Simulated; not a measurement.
# A Cu vacancy in chalcopyrite CuAlS2, 63 atoms, charge −1, part 2 of 2

PAW. The steps go on from the part before.

### Step 5. HSE06 single point

Contents of in.yaml:

```yaml
crystal:
  lattice:
    - [10.509416, -0.000016, -0.000020]
    - [-0.000016, 10.509416, -0.000020]
    - [-0.000020, -0.000020, 10.460495]
  atoms:
    - { symbol: Cu, position: [0.997273, 0.996717, 0.000971] }
    - { symbol: Cu, position: [0.003151, 0.502792, 0.997878] }
    - { symbol: Cu, position: [0.502412, 0.005288, 0.003562] }
    - { symbol: Cu, position: [0.563490, 0.383749, 0.135731] }
    - { symbol: Cu, position: [0.004116, 0.248453, 0.252998] }
    - { symbol: Cu, position: [0.998374, 0.754840, 0.249790] }
    - { symbol: Cu, position: [0.502558, 0.746241, 0.248649] }
    - { symbol: Cu, position: [0.249142, 0.000736, 0.749837] }
    - { symbol: Cu, position: [0.256402, 0.502525, 0.753294] }
    - { symbol: Cu, position: [0.747690, 0.000365, 0.749723] }
    - { symbol: Cu, position: [0.743794, 0.497650, 0.756839] }
    - { symbol: Cu, position: [0.255483, 0.248992, 0.498987] }
    - { symbol: Cu, position: [0.248353, 0.750650, 0.501117] }
    - { symbol: Cu, position: [0.744135, 0.252596, 0.493862] }
    - { symbol: Cu, position: [0.747075, 0.751375, 0.502034] }
    - { symbol: Al, position: [0.998812, 0.000281, 0.498496] }
    - { symbol: Al, position: [0.998204, 0.500186, 0.503612] }
    - { symbol: Al, position: [0.495008, 0.002813, 0.497442] }
    - { symbol: Al, position: [0.501004, 0.498423, 0.494451] }
    - { symbol: Al, position: [0.253534, 0.001937, 0.251782] }
    - { symbol: Al, position: [0.243583, 0.501512, 0.249689] }
    - { symbol: Al, position: [0.744361, 0.003035, 0.247410] }
    - { symbol: Al, position: [0.759041, 0.502254, 0.250313] }
    - { symbol: Al, position: [0.243914, 0.247852, 0.998030] }
    - { symbol: Al, position: [0.253032, 0.749203, 0.997461] }
    - { symbol: Al, position: [0.756273, 0.248856, 0.999708] }
    - { symbol: Al, position: [0.743544, 0.746161, 0.000416] }
    - { symbol: Al, position: [0.997596, 0.249933, 0.745894] }
    - { symbol: Al, position: [0.999125, 0.750137, 0.750572] }
    - { symbol: Al, position: [0.502525, 0.252185, 0.754551] }
    - { symbol: Al, position: [0.495254, 0.747572, 0.751274] }
    - { symbol: S, position: [0.123259, 0.120058, 0.124585] }
    - { symbol: S, position: [0.122972, 0.630159, 0.124386] }
    - { symbol: S, position: [0.625452, 0.134512, 0.125646] }
    - { symbol: S, position: [0.625247, 0.615252, 0.125191] }
    - { symbol: S, position: [0.123621, 0.125555, 0.622214] }
    - { symbol: S, position: [0.124107, 0.623871, 0.627626] }
    - { symbol: S, position: [0.621925, 0.125811, 0.624218] }
    - { symbol: S, position: [0.621642, 0.623160, 0.624605] }
    - { symbol: S, position: [0.355415, 0.375384, 0.123226] }
    - { symbol: S, position: [0.375249, 0.874803, 0.124908] }
    - { symbol: S, position: [0.882648, 0.374643, 0.124715] }
    - { symbol: S, position: [0.867297, 0.873877, 0.124205] }
    - { symbol: S, position: [0.379076, 0.127702, 0.369508] }
    - { symbol: S, position: [0.371954, 0.624027, 0.374095] }
    - { symbol: S, position: [0.872498, 0.123564, 0.373930] }
    - { symbol: S, position: [0.877464, 0.627557, 0.378285] }
    - { symbol: S, position: [0.123368, 0.376397, 0.379580] }
    - { symbol: S, position: [0.124683, 0.876992, 0.374396] }
    - { symbol: S, position: [0.622200, 0.377223, 0.361228] }
    - { symbol: S, position: [0.622693, 0.876375, 0.374793] }
    - { symbol: S, position: [0.122772, 0.373566, 0.869818] }
    - { symbol: S, position: [0.124095, 0.873854, 0.874904] }
    - { symbol: S, position: [0.621521, 0.373726, 0.888220] }
    - { symbol: S, position: [0.622123, 0.873875, 0.874416] }
    - { symbol: S, position: [0.378810, 0.375106, 0.625027] }
    - { symbol: S, position: [0.374549, 0.875029, 0.624500] }
    - { symbol: S, position: [0.868943, 0.374949, 0.624218] }
    - { symbol: S, position: [0.875184, 0.875191, 0.624836] }
    - { symbol: S, position: [0.373425, 0.125727, 0.874617] }
    - { symbol: S, position: [0.379948, 0.623708, 0.880915] }
    - { symbol: S, position: [0.876611, 0.123520, 0.872171] }
    - { symbol: S, position: [0.872606, 0.626032, 0.874403] }
  symmetry: { detect: false }
kpoints:
  mp_grid: { grid: [1, 1, 1], shift: [0.25, 0.25, 0.25] }
hamiltonian:
  xc: hse06
total_charge: -1
scf:
  occupations: { method: fermi_dirac, width: 0.01 }
output:
  forces: true
  eigenvalues: true
  populations: true
  charged_corrections: { epsilon: 7 }
  eigenstates: { kpoints: [[0.25, 0.25, 0.25]], e_range: [-6.0, 6.0], localisation: true }
```

Started as:

```sh
dft run in.yaml --threads 8 --pin off --max-ram 118750MiB --runs-dir r --events-out ev --progress --plain --backend cuda --devices 0, --max-vram 170GiB
```

The log of this run was not kept. Its report gave:

```
                   item             value
            plane waves             22639
               k points                 1
                  bands               326
              electrons               526
         SCF iterations                23
   outer exchange loops                 3
       free energy (eV)      -136902.3398
E at zero smearing (eV)      -136902.3398
      Fermi energy (eV)             8.081
   largest force (eV/Å)  0.533 on atom 48
     monopole term (eV)             0.278
```

Wall time 18 s (1 × NVIDIA GB200 with 8 threads of Arm Neoverse-V2, shared host); peak host memory 3.6 GiB.

At the single k point (¼, ¼, ¼) the filled levels end at 6.307 eV and the empty ones begin at 9.855 eV, a spacing of 3.55 eV.

Frontier states and how far they spread:

```
level (eV)  spin  filling  atoms sharing it  main element  its share  largest atom
     -0.22  both     2.00              35.2            Cu       0.51             –
     -0.19  both     2.00              30.3            Cu       0.52             –
     -0.16  both     2.00              36.2            Cu       0.50             –
     -0.14  both     2.00              35.0            Cu       0.49             –
     -0.08  both     2.00              37.2            Cu       0.48             –
      0.00  both     2.00              42.2            Cu       0.48             –
      3.55  both     0.00              28.3             S       0.38    Cu4 (0.13)
      3.83  both     0.00              55.6             S       0.39             –
```

### Step 6. Outcome

The summary covers parts 1 to 2.

```
                   level         time  top filled to lowest empty (eV)
      PBEsol, relaxation  4.5 s (GPU)                             2.54
                   HSE06   18 s (GPU)                             3.81
HSE06, at the band's top   18 s (GPU)                             3.55
```

| quantity | value |
| --- | --- |
| relaxation | 5 recorded steps, 0.62 eV gained |
| largest shift | 0.11 Å (S50) |
| barrier forwards, backwards | 0.93, 0.93 eV |
| jump | Cu by 3.62 Å |
| band iterations | 9 |
| top less start by HSE06 | 0.89 eV |

**What this shows.** Relaxation gains 0.62 eV, with shifts up to 0.11 Å (S50). The PBEsol barrier is 0.93 eV forwards and 0.93 eV back, about 36 times kT at 300 K, without charge corrections. The cell's size and k points aren't converged for it. The top is a first-order saddle. On the same two geometries HSE06 gives 0.89 eV. At the same k points, PBEsol gives a spacing 1.27 eV smaller than the 3.81 eV of HSE06. In a defect cell this spacing can involve defect levels, so it need not be the gap.
